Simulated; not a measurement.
# SrSi: from a guess to a relaxed structure, part 2 of 2

Where does this trial cell of SrSi go when cell and atoms are let free?

DFT PBE, scalar-relativistic, plane waves, PAW. The steps go on from the part before.

### Step 5. Results

The summary covers parts 1 to 2. Changes of volume or cell count from the first structure of part 1.

```
                              quantity                                                                       value
symmetry at the end (tolerance 0.05 Å)                                                space group P6/mmm (No. 191)
                     conventional cell  a = 3.673 Å, b = 3.673 Å, c = 6.123 Å, α = 90.00°, β = 90.00°, γ = 120.00°
                                volume                                                               35.77 Å³/atom
              energy over the elements                                                               +0.95 eV/atom
                       gap on the mesh                                                                none (metal)
```

In words: The space group P6/mmm (No. 191) is kept, and the volume per atom grows by 20.8 % from the first guess. With a positive formation energy it can't be a ground state. No finished test with a distortion of lower symmetry is shown, so the end may be a saddle point.

Wall time of the runs with 2 atoms in the input, where recorded: PBE single point, 1.1 s; PBE cell relaxation (2 runs), 14 to 33 s each. They ran on one thread of Arm Neoverse V2. Launch command: `dft run input.yaml --threads 1 --pin off --max-ram 2048MiB --backend cpu --events-out ev --progress --plain --runs-dir out`. Each time covers all that its run computed. The hosts were shared with other jobs. The program was a development build.
